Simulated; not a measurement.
# MoWSe2S2 interface cell: levels of theory

The task, for MoWSe2S2 interface cell: compare levels of theory; the runs are relaxing the atoms and single point.

Method: DFT PBE+D3(BJ), scalar-relativistic, plane waves, PAW, and further levels as typed in the inputs.

### 1 The starting structure

It takes space group P3m1 (No. 156, trigonal). Conventional cell: a = 3.220 Å, b = 3.220 Å, c = 25.545 Å, α = 90.00°, β = 90.00°, γ = 120.00°. S (site symmetry 3m) is surrounded by 3 Mo at 2.43 Å. Mo (site symmetry 3m) has 6 S at 2.43 Å as nearest neighbours. Around Se (site symmetry 3m) lie 3 W at 2.51 Å. W (site symmetry 3m) has 6 Se at 2.51 Å as nearest neighbours.

Coordinates:

```
CELL_PARAMETERS angstrom
3.22000 0.00000 0.00000
-1.61000 2.78860 0.00000
0.00000 0.00000 25.54500
ATOMIC_POSITIONS crystal
S 0.66667 0.33333 0.31317
Mo 0.33333 0.66667 0.37444
S 0.66667 0.33333 0.43570
Se 0.33333 0.66667 0.55529
W 0.66667 0.33333 0.62106
Se 0.33333 0.66667 0.68683
```

### 2 Relaxing the atoms: MoWSe2S2 interface cell, no spin

Input file input.yaml:

```yaml
crystal:
  lattice:
    - [3.22, 0.0, 0.0]
    - [-1.61, 2.7886018002, 0.0]
    - [0.0, 0.0, 25.545]
  atoms:
    - { symbol: S, position: [0.6666666667, 0.3333333333, 0.3131728323] }
    - { symbol: Mo, position: [0.3333333333, 0.6666666667, 0.3744372676] }
    - { symbol: S, position: [0.6666666667, 0.3333333333, 0.4357017029] }
    - { symbol: Se, position: [0.3333333333, 0.6666666667, 0.5552945782] }
    - { symbol: W, position: [0.6666666667, 0.3333333333, 0.621060873] }
    - { symbol: Se, position: [0.3333333333, 0.6666666667, 0.6868271677] }
scf:
  occupations: { method: gaussian, width: 0.01 }
  n_extra_bands: 6
output:
  forces: true
  stress: false
  write_density: true
  write_potential: true
  elf: true
  volumetric_format: npy
kpoints:
  mp_grid: { grid: [12, 12, 1] }
efield:
  axis: 3
  dipole_correction: true
hamiltonian:
  xc: pbe
  dispersion: d3bj
relax:
  f_tol: 0.005
  max_steps: 120
```

Launch:

```
$ dft run input.yaml --threads 4 --pin off --max-ram 11264MiB --backend cpu --events-out ev --progress --plain --runs-dir out
```

Output:

```text
Warning: RAYON_NUM_THREADS=4 ignored (pool sized by the plan → 4); use --threads N
scf.n_extra_bands = 6 over 36 filled bands (N_el = 72.0): the run solves 42 bands
Engine: dft, x86_64-unknown-linux-gnu
Pseudopotentials: kind: paw
Pseudopotential: S, paw, valence charge 6, recommended cutoff 420 eV (normal), S.paw
Pseudopotential: Mo, paw, valence charge 14, recommended cutoff 420 eV (normal), Mo.paw
Pseudopotential: Se, paw, valence charge 16, recommended cutoff 420 eV (normal), Se.paw
Pseudopotential: W, paw, valence charge 14, recommended cutoff 420 eV (normal), W.paw
Functional definition: PBE
  parameter kappa = 0.804
  parameter beta = 0.06672455060314922
  exchange = pbe_x(kappa = kappa, mu = beta*pi^2/3)
  correlation = pbe_c(beta = beta)
Crystal: 6 atoms, lattice volume = 229.376 Å³
Basis set: ecut = 420 eV, 4573 PW (Γ), exchange–correlation on 48×48×360 points (8 copies of the dense FFT grid, shifted against one another)
Bands: 42, of which v1, the nominal top of the filled ones, is band 36 counted from 1 (35 counted from 0)
Symmetry: 6 space group operations
Space group: P3m1 (ITA 156), of the structure as read, at distance tolerance 6.1e-5 Å
k-points: 19 of 144 (time reversal used)
Non-local potential: S, projectors of the file, l = 0: 2, l = 1: 2, l = 2: 2
Non-local potential: Mo, projectors of the file, l = 0: 3, l = 1: 2, l = 2: 2, l = 3: 1
Non-local potential: Se, projectors of the file, l = 0: 2, l = 1: 2, l = 2: 3, l = 3: 1
Non-local potential: W, projectors of the file, l = 0: 3, l = 1: 2, l = 2: 2, l = 3: 1
PAW form: soft (Blöchl's): semilocal exchange-correlation on the pseudo side does not see the compensation charge
PAW one-centre angular grid: S, 110 points (default); XC on 64 Gauss nodes
PAW one-centre angular grid: Mo, 590 points (default); XC on 64 Gauss nodes
PAW one-centre angular grid: Se, 590 points (default); XC on 64 Gauss nodes
PAW one-centre angular grid: W, 590 points (default); XC on 64 Gauss nodes
Initial density: superposition of atomic densities (neutral atoms: chi_scale 0, normalization atom), corrected by the library's trained network
Initial wavefunctions: pseudopotential atomic-orbital guess
Functional: x = pbe(κ = 0.804, μ = 0.2195149727645171), c = pbe(β = 0.06672455060314922)
SCF iter   1: F=—  HF=-28089.635256 eV  |F-HF|=—  |Δ(HF+E_count)|=         —  Δρ=3.79e-3  dr2=9.50e-2  ethr=1.77e-3  p=0.040 e·Å  D=3.19e-2 V/Å  ΔV_dip=-0.81 eV  dr2_dipole=1.37e-2  V_vac-E_F(+/−)=4.16/4.97 eV  ⟨swp⟩=8.9  Hψ=3442  notcnv=0
efield: sawtooth ramp at fractional position 0.9500 (placed from the atoms, in the widest stretch of the axis that holds none; the zero of the levels goes with the place), width 0.1000; the density the first Hamiltonian is built on has a dipole p = 0.040 e·Å; the dipole correction subtracts the counter field D = 3.19e-2 V/Å, which shifts the + side's vacuum level by -0.81 eV against the − side's; the planar-averaged density in the ramp window peaks in size at 5.1e-5 e/Å³
preconditioner: auto → Resta (q_TF=auto, 2.249 Å⁻¹)  ε∞=4.5  [insulator: Δε(μ)=1.096 eV  Ē_g=7.854 eV  σ=0.010 eV  W_gap=1.00  n_scr=18 (ndim 8)  ℏωp=14.7 eV  f_vac=0.502  D(μ)=0.00/eV (n_scr^D=0)  ε∞_Penn≈4.5  vacuum switching on, ρ_ref=4.5e-3 e/Å³]
SCF iter   2: F=—  HF=-28089.632594 eV  |F-HF|=—  |Δ(HF+E_count)|=   2.66e-3  Δρ=2.37e-3  dr2=3.10e-2  ethr=1.32e-4  p=0.016 e·Å  D=1.27e-2 V/Å  ΔV_dip=-0.32 eV  dr2_dipole=3.58e-4  V_vac-E_F(+/−)=4.63/4.95 eV  ⟨swp⟩=3.0  Hψ=1338  notcnv=0  defer=29
SCF iter   3: F=—  HF=-28089.631712 eV  |F-HF|=—  |Δ(HF+E_count)|=   8.82e-4  Δρ=1.39e-3  dr2=4.89e-3  ethr=4.31e-5  p=0.018 e·Å  D=1.39e-2 V/Å  ΔV_dip=-0.36 eV  dr2_dipole=6.46e-4  V_vac-E_F(+/−)=4.56/4.91 eV  ⟨swp⟩=2.1  Hψ=1106  notcnv=0  defer=29
SCF iter   4: F=—  HF=-28089.632703 eV  |F-HF|=—  |Δ(HF+E_count)|=   9.90e-4  Δρ=4.04e-4  dr2=5.24e-4  ethr=6.79e-6  p=0.010 e·Å  D=7.85e-3 V/Å  ΔV_dip=-0.20 eV  dr2_dipole=4.61e-8  V_vac-E_F(+/−)=4.64/4.84 eV  ⟨swp⟩=2.8  Hψ=1205  notcnv=0  defer=29
SCF iter   5: F=—  HF=-28089.632567 eV  |F-HF|=—  |Δ(HF+E_count)|=   1.35e-4  Δρ=1.40e-4  dr2=1.16e-4  ethr=7.27e-7  p=0.009 e·Å  D=6.88e-3 V/Å  ΔV_dip=-0.18 eV  dr2_dipole=2.50e-5  V_vac-E_F(+/−)=4.64/4.82 eV  ⟨swp⟩=2.3  Hψ=1320  notcnv=0  defer=29
SCF iter   6: F=—  HF=-28089.632561 eV  |F-HF|=—  |Δ(HF+E_count)|=   6.54e-6  Δρ=6.57e-5  dr2=2.24e-5  ethr=1.61e-7  p=0.008 e·Å  D=6.10e-3 V/Å  ΔV_dip=-0.16 eV  dr2_dipole=1.17e-6  V_vac-E_F(+/−)=4.65/4.81 eV  ⟨swp⟩=2.2  Hψ=1027  notcnv=0  defer=29
SCF iter   7: F=—  HF=-28089.632562 eV  |F-HF|=—  |Δ(HF+E_count)|=   1.56e-6  Δρ=2.10e-5  dr2=1.74e-6  ethr=3.10e-8  p=0.008 e·Å  D=6.20e-3 V/Å  ΔV_dip=-0.16 eV  dr2_dipole=2.97e-8  V_vac-E_F(+/−)=4.65/4.81 eV  ⟨swp⟩=2.0  Hψ=963  notcnv=0  defer=29
SCF iter   8: F=—  HF=-28089.632563 eV  |F-HF|=—  |Δ(HF+E_count)|=   6.82e-7  Δρ=1.21e-5  dr2=9.40e-7  ethr=8.68e-10  p=0.008 e·Å  D=6.25e-3 V/Å  ΔV_dip=-0.16 eV  dr2_dipole=1.98e-8  V_vac-E_F(+/−)=4.65/4.81 eV  ⟨swp⟩=12.0  Hψ=7676  notcnv=0
SCF iter   9: F=-28089.632563 eV  HF=-28089.632563 eV  |F-HF|=1.65e-8  |Δ(HF+E_count)|=   2.99e-8  Δρ=3.03e-6  dr2=2.44e-8  ethr=8.68e-10  p=0.008 e·Å  D=6.24e-3 V/Å  ΔV_dip=-0.16 eV  dr2_dipole=3.78e-9  V_vac-E_F(+/−)=4.65/4.81 eV  ⟨swp⟩=11.2  Hψ=6718  notcnv=0
SCF 1 converged in 9 iterations: F = -28089.632563 eV  dr2 = 2.44e-8
relax step   1: F+E_penalty+E_count = -28089.63256298 eV  Δ(F+E_penalty+E_count) = +0.000e0 eV  max|allowed force component| = 5.532e-1 eV/Å  Δτ_max = 0.0000 Å  (9 SCF iters, dr2 threshold 6.25e-7 eV, accepted)
[... 13 lines left out ...]
relax step   2: F+E_penalty+E_count = -28089.62115550 eV  Δ(F+E_penalty+E_count) = +1.141e-2 eV  max|allowed force component| = 6.827e-1 eV/Å  Δτ_max = 0.1944 Å  (7 SCF iters, dr2 threshold 1.91e-5 eV, rejected (line search))
[... 14 lines left out ...]
relax step   3: F+E_penalty+E_count = -28089.65507676 eV  Δ(F+E_penalty+E_count) = -2.251e-2 eV  max|allowed force component| = 6.664e-2 eV/Å  Δτ_max = 0.0338 Å  (10 SCF iters, dr2 threshold 1.00e-7 eV, accepted)
[... 9 lines left out ...]
relax step   4: F+E_penalty+E_count = -28089.65560696 eV  Δ(F+E_penalty+E_count) = -5.302e-4 eV  max|allowed force component| = 5.298e-2 eV/Å  Δτ_max = 0.0066 Å  (6 SCF iters, dr2 threshold 2.78e-7 eV, accepted)
[... 13 lines left out ...]
relax step   5: F+E_penalty+E_count = -28089.65703595 eV  Δ(F+E_penalty+E_count) = -1.429e-3 eV  max|allowed force component| = 8.910e-3 eV/Å  Δτ_max = 0.0436 Å  (9 SCF iters, dr2 threshold 1.75e-7 eV, accepted)
[... 10 lines left out ...]
relax step   6: F+E_penalty+E_count = -28089.65706941 eV  Δ(F+E_penalty+E_count) = -3.346e-5 eV  max|allowed force component| = 2.445e-3 eV/Å  Δτ_max = 0.0061 Å  (7 SCF iters, accepted)
NSCF: frozen V_eff on 19 k-points
the band table was solved once a step of the walk had ended and its energy, with any forces and stress, was formed, with the checks that follow a solve (4008 applications of the Hamiltonian). They found nothing against the state; the energy, forces and stress were not computed again (output.eigenvalues in the input reference)
SCF converged after 7 iterations
Free energy (F): -28089.657069 eV
Harris-Foulkes:  -28089.657069 eV  (|F-HF|=1.29e-9)
Internal energy: -28089.657069 eV  (E = F + TS)
E sigma→0 (E₀):  -28089.657069 eV
Fermi energy:    3.725552 eV
Dipole field:    D = 0.006502 V/Å  (p = 0.008242 e·Å, saw-weighted, corrected)
Work function:   Φ+ = 4.6622 eV   Φ− = 4.8283 eV
Levels:          The Fermi level and band energies are counted from a zero that moves with the ramp; work functions are not
--- Per-component energies (eV) ---
  E_band       = -1622.694417
  E_kinetic    = 1345.837486
  E_local      = -76917.761255  (includes V_loc(G=0)·N_el)
  E_nonlocal   = -990.858488
  E_hartree    = 37811.754949
  E_xc         = -855.176027
  E_vxc        = -841.950716  (∫ρ·V_xc dr)
  E_paw        = -16786.967356  (= ΣΔE_a)
  E_vpaw       = 158.925602  (= ΣTr[D̂ρ^β])
  E_aug_tail   = -0.001215  (compensation charges beyond the density's cutoff)
  E_efield     = 0.000027  (sawtooth field / dipole correction)
  E_vefield    = -0.377566  (∫n·V_field dr)
  E_ewald      = 28305.853541
  E_disp       = -2.338730  (pairwise vdW)
  E_smearing   = -0.000000  (= −TS)
  E_closure    = -0.000000  (closes the sum)
  Σ components = -28089.657069   (vs F -28089.657069, Δ=0.00e0)
--- Forces (eV/Å), atoms counted from 1 ---
  atom   1  S     -0.00000000    -0.00000000     0.00093388
  atom   2  Mo    -0.00000000    -0.00000000    -0.00080242
  atom   3  S     -0.00000000    -0.00000000     0.00067958
  atom   4  Se     0.00000000     0.00000000    -0.00015415
  atom   5  W     -0.00000000    -0.00000000    -0.00244217
  atom   6  Se     0.00000000     0.00000000     0.00180082
  max |Σ_I F_I| component: 1.56e-5 eV/Å
--- Band table (eV; the first three rows and the last of 19) ---
  k-point 0: bands = ["-70.4814", "-58.3321", "-44.1606", "-44.1606", "-44.1509", "-44.1509", "-44.1347", "-44.1347", "-44.1246", "-44.1200", "-44.1200", "-44.1079", "-34.8156", "-34.6092", "-34.6092", "-32.4464", "-32.2841", "-32.2841", "-11.6669", "-11.4404", "-10.4531", "-10.0748", "-3.3712", "-2.7364", "-0.1506", "-0.1506", "0.3219", "0.9493", "0.9493", "1.2467", "1.2467", "1.5230", "2.4245", "2.4245", "2.5435", "3.2990", "5.2234", "5.2234", "5.5089", "5.5089", "6.5751", "6.5751"]
[... 3 lines left out ...]
--- Relaxed structure (6 steps of the walk, 5 accepted, 0 SCFs on fresh bases) ---
  F+E_penalty+E_count = -28089.65706941 eV   max|allowed force component| = 2.445e-3 eV/Å
  atoms:
    - { symbol: S, position: [0.6666666666666665, 0.33333333333333337, 0.31550171504809854] }
    - { symbol: Mo, position: [0.3333333333333333, 0.6666666666666667, 0.37598788377303266] }
    - { symbol: S, position: [0.6666666666666665, 0.33333333333333337, 0.4364358820999367] }
    - { symbol: Se, position: [0.3333333333333333, 0.6666666666666667, 0.5526386845280861] }
    - { symbol: W, position: [0.6666666666666665, 0.33333333333333337, 0.6195162637346551] }
    - { symbol: Se, position: [0.3333333333333333, 0.6666666666666667, 0.6864139925161912] }
```

Run time: 23 s. Hardware: 4 threads of Intel Xeon Platinum 8375C at 2.90GHz (Ice Lake), shared host; peak memory 0.75 GiB.

Step by step:

| step | energy from step 1 (eV/cell) | largest force component (eV/Å) |
| --- | --- | --- |
| 1 | 0.0000 | 0.5532 |
| 2 | 0.0114 | 0.6827 |
| 3 | -0.0225 | 0.0666 |
| 4 | -0.0230 | 0.0530 |
| 5 | -0.0245 | 0.0089 |
| 6 | -0.0245 | 0.0024 |

Step 1 is the start. Step 2 was tried and not accepted.

The cell repeats along c, and a dipole correction in the vacuum removes the field between the copies.

Density in a lattice plane of the grid's cell (edges 3.22 and 25.55 Å, at 0.333 of the third edge), which holds S and W.

Ten even steps from '0' (0.00 e/Å³) to '9' (4.59 e/Å³):
```
000000
000000
000000
000000
000000
010000
000241
000595
010000
000000
000222
000111
000111
000222
000000
000000
000000
000000
000000
000000
```
Columns run along the first of these edges and rows up along the second, over one cell in 6 and 20 even steps from the bottom left corner. Atoms in the plane (fractional): S at (0.67, 0.32), S at (0.67, 0.44), W at (0.67, 0.62).

ELF in the same plane.

Ten even steps from ' ' (0.00) to '@' (0.84):
```
            
            
            
            
::==::      
##%%##--..--
==**==--**--
::==::**%%**
##%%##==::==
  ::    ..  
##..##@@**@@
::..--######
--..--%%%%%%
##..##@@##@@
..  ..##@@##
            
            
            
            
            
```
Columns run along the first of these edges and rows up along the second, over one cell in 6 and 20 even steps from the bottom left corner. Atoms in the plane (fractional): S at (0.67, 0.32), S at (0.67, 0.44), W at (0.67, 0.62).

Both are smooth fields of the valence electrons: close to the nuclei they are not physical.

Outside the cores ELF peaks at 0.96 beside S, off the lines to its neighbours, 0.9 Å from S; 0.89 beside Se, off the lines to its neighbours, 1.0 Å from Se; 0.87 on the S–Mo line, 0.8 Å from S.

### 3 Single point: LDA

It takes the final geometry of step 2.

Input file input.yaml:

```yaml
crystal:
  lattice:
    - [3.22, 0.0, 0.0]
    - [-1.61, 2.7886018002, 0.0]
    - [0.0, 0.0, 25.545]
  atoms:
    - { symbol: S, position: [0.6666666667, 0.3333333333, 0.315501715] }
    - { symbol: Mo, position: [0.3333333333, 0.6666666667, 0.3759878838] }
    - { symbol: S, position: [0.6666666667, 0.3333333333, 0.4364358821] }
    - { symbol: Se, position: [0.3333333333, 0.6666666667, 0.5526386845] }
    - { symbol: W, position: [0.6666666667, 0.3333333333, 0.6195162637] }
    - { symbol: Se, position: [0.3333333333, 0.6666666667, 0.6864139925] }
scf:
  occupations: { method: gaussian, width: 0.01 }
  n_extra_bands: 6
output:
  eigenvalues: true
kpoints:
  mp_grid: { grid: [12, 12, 1] }
efield:
  axis: 3
  dipole_correction: true
hamiltonian:
  xc: lda
```

Launch:

```
$ dft run input.yaml --threads 4 --pin off --max-ram 11264MiB --backend cpu --events-out ev --progress --plain --runs-dir out
```

Output, shortened:

```text
[...]
SCF converged after 9 iterations
Free energy (F): -27482.836861 eV
[...]
E sigma→0 (E₀):  -27482.836861 eV
Fermi energy:    3.446198 eV
Dipole field:    D = 0.006492 V/Å  (p = 0.008229 e·Å, saw-weighted, corrected)
Work function:   Φ+ = 4.9274 eV   Φ− = 5.0932 eV
Levels:          The Fermi level and band energies are counted from a zero that moves with the ramp; work functions are not
[...]
--- Band table (eV; the first three rows and the last of 19) ---
[...]
```

It took 5.5 s on 4 threads of Intel Xeon Platinum 8375C at 2.90GHz (Ice Lake), shared host; peak memory 0.67 GiB.

### 4 Single point: PBE

It takes the final geometry of step 2.

input.yaml, as its differences from that of step 3:

```diff
@@ -23,2 +23,2 @@
 hamiltonian:
-  xc: lda
+  xc: pbe
```

Launch:

```
$ dft run input.yaml --threads 4 --pin off --max-ram 11264MiB --backend cpu --events-out ev --progress --plain --runs-dir out
```

Output, shortened:

```text
[...]
SCF converged after 9 iterations
Free energy (F): -28087.318386 eV
[...]
E sigma→0 (E₀):  -28087.318386 eV
Fermi energy:    3.725710 eV
Dipole field:    D = 0.006551 V/Å  (p = 0.008304 e·Å, saw-weighted, corrected)
Work function:   Φ+ = 4.6615 eV   Φ− = 4.8289 eV
Levels:          The Fermi level and band energies are counted from a zero that moves with the ramp; work functions are not
[...]
--- Band table (eV; the first three rows and the last of 19) ---
[...]
```

Run time: 4.9 s. Hardware: 4 threads of Intel Xeon Platinum 8375C at 2.90GHz (Ice Lake), shared host; peak memory 0.68 GiB.

### 5 Single point: r2SCAN

It takes the final geometry of step 2.

input.yaml, as its differences from that of step 4:

```diff
@@ -17,2 +17,6 @@
   eigenvalues: true
+  write_density: true
+  write_potential: true
+  elf: true
+  volumetric_format: npy
 kpoints:
@@ -23,2 +27,2 @@
 hamiltonian:
-  xc: pbe
+  xc: r2scan
```

Launch:

```
$ dft run input.yaml --threads 4 --pin off --max-ram 11264MiB --backend cpu --events-out ev --progress --plain --runs-dir out
```

Output, shortened:

```text
[...]
WARN: The output density's exchange-correlation potential varies sharply where the density is thin. Do not read a vacuum level from v_tot or v_xc, or from such a field of the output density. On a cell that repeats whose density bears no net charge and no dipole along the vacuum's axis use [...]
SCF converged after 11 iterations
Free energy (F): -28137.376459 eV
[...]
E sigma→0 (E₀):  -28137.376459 eV
Fermi energy:    3.581654 eV
Dipole field:    D = 0.005811 V/Å  (p = 0.007366 e·Å, saw-weighted, corrected)
Work function:   Φ+ = 4.8365 eV   Φ− = 4.9850 eV
Levels:          The Fermi level and band energies are counted from a zero that moves with the ramp; work functions are not
[...]
--- Band table (eV; the first three rows and the last of 19) ---
[...]
```

Run time: 12 s. Hardware: 4 threads of Intel Xeon Platinum 8375C at 2.90GHz (Ice Lake), shared host; peak memory 1.1 GiB.

Density in a lattice plane of the grid's cell (edges 3.22 and 25.55 Å, at 0.333 of the third edge), which holds S and W.

Ten even steps from '0' (0.00 e/Å³) to '9' (4.61 e/Å³):
```
000000
000000
000000
000000
000000
010000
000141
000595
010000
000000
000212
000111
000111
000222
000000
000000
000000
000000
000000
000000
```
Columns run along the first of these edges and rows up along the second, over one cell in 6 and 20 even steps from the bottom left corner. Atoms in the plane (fractional): S at (0.67, 0.32), S at (0.67, 0.44), W at (0.67, 0.62).

ELF in the same plane.

Ten even steps from ' ' (0.00) to '@' (0.84):
```
            
            
            
            
::==::      
%%%%##--..--
==**==--**--
::++::**%%**
%%%%##==..==
  ::    ..  
%%..##@@**@@
::..--######
--..--%%%%%%
%%..##@@##@@
..  ..##@@##
            
            
            
            
            
```
Columns run along the first of these edges and rows up along the second, over one cell in 6 and 20 even steps from the bottom left corner. Atoms in the plane (fractional): S at (0.67, 0.32), S at (0.67, 0.44), W at (0.67, 0.62).

Both are smooth fields of the valence electrons: close to the nuclei they are not physical.

Maxima of ELF outside the ion cores: 0.96 beside S, off the lines to its neighbours, 0.9 Å from S; 0.89 beside Se, off the lines to its neighbours, 1.0 Å from Se; 0.87 on the S–Mo line, 0.8 Å from S.

### 6 Single point: PBE with spin-orbit coupling

It takes the final geometry of step 2.

input.yaml, as its differences from that of step 5:

```diff
@@ -17,6 +17,2 @@
   eigenvalues: true
-  write_density: true
-  write_potential: true
-  elf: true
-  volumetric_format: npy
 kpoints:
@@ -27,2 +23,6 @@
 hamiltonian:
-  xc: r2scan
+  xc: pbe
+  pseudopotentials: { kind: paw_fr }
+magnetization:
+  noncollinear: true
+  spin_orbit: true
```

Launch:

```
$ dft run input.yaml --threads 4 --pin off --max-ram 11264MiB --backend cpu --events-out ev --progress --plain --runs-dir out
```

Output, shortened:

```text
Warning: RAYON_NUM_THREADS=4 ignored (pool sized by the plan → 4); use --threads N
scf.n_extra_bands = 6 over 72 filled bands (N_el = 72.0): the run solves 78 bands
[...]
Pseudopotentials: kind: paw_fr
Pseudopotential: S, paw_fr, valence charge 6, recommended cutoff 420 eV (normal), S.paw#standard-fr
Pseudopotential: Mo, paw_fr, valence charge 14, recommended cutoff 420 eV (normal), Mo.paw#standard-fr
Pseudopotential: Se, paw_fr, valence charge 16, recommended cutoff 420 eV (normal), Se.paw#standard-fr
Pseudopotential: W, paw_fr, valence charge 14, recommended cutoff 420 eV (normal), W.paw#standard-fr
Functional definition: PBE
[...]
non-collinear run that drives no moment, with spin-orbit: no starting moment large enough to seed its density (crystal.atoms[].spin), no starting occupations that ask for one, no magnetisation constraint and no magnetic field, so the semilocal B_xc is pinned to zero
[...]
SCF converged after 12 iterations
Magnetization: |M| = 0.0000 μB,  M = (+0.0000, +0.0000, +0.0000) μB
Absolute magnetization: 0.0000 μB (∫|m|)
  site 0: m = (+0.0000, +0.0000, +0.0000) μB, |m| = 0.0000 μB  (R = 1.00 Å)
  site 1: m = (+0.0000, +0.0000, +0.0000) μB, |m| = 0.0000 μB  (R = 1.00 Å)
  site 2: m = (+0.0000, +0.0000, +0.0000) μB, |m| = 0.0000 μB  (R = 1.00 Å)
  site 3: m = (+0.0000, +0.0000, +0.0000) μB, |m| = 0.0000 μB  (R = 1.04 Å)
  site 4: m = (+0.0000, +0.0000, +0.0000) μB, |m| = 0.0000 μB  (R = 1.04 Å)
  site 5: m = (+0.0000, +0.0000, +0.0000) μB, |m| = 0.0000 μB  (R = 1.04 Å)
Free energy (F): -28113.426519 eV
[...]
E sigma→0 (E₀):  -28113.426519 eV
Fermi energy:    3.836484 eV
Dipole field:    D = 0.006760 V/Å  (p = 0.008569 e·Å, saw-weighted, corrected)
Work function:   Φ+ = 4.5482 eV   Φ− = 4.7209 eV
Levels:          The Fermi level and band energies are counted from a zero that moves with the ramp; work functions are not
[...]
--- Band table (eV; the first three rows and the last of 19) ---
[...]
```

It took 30 s on 4 threads of Intel Xeon Platinum 8375C at 2.90GHz (Ice Lake), shared host; peak memory 2.1 GiB.

[end of part 1 of 2]
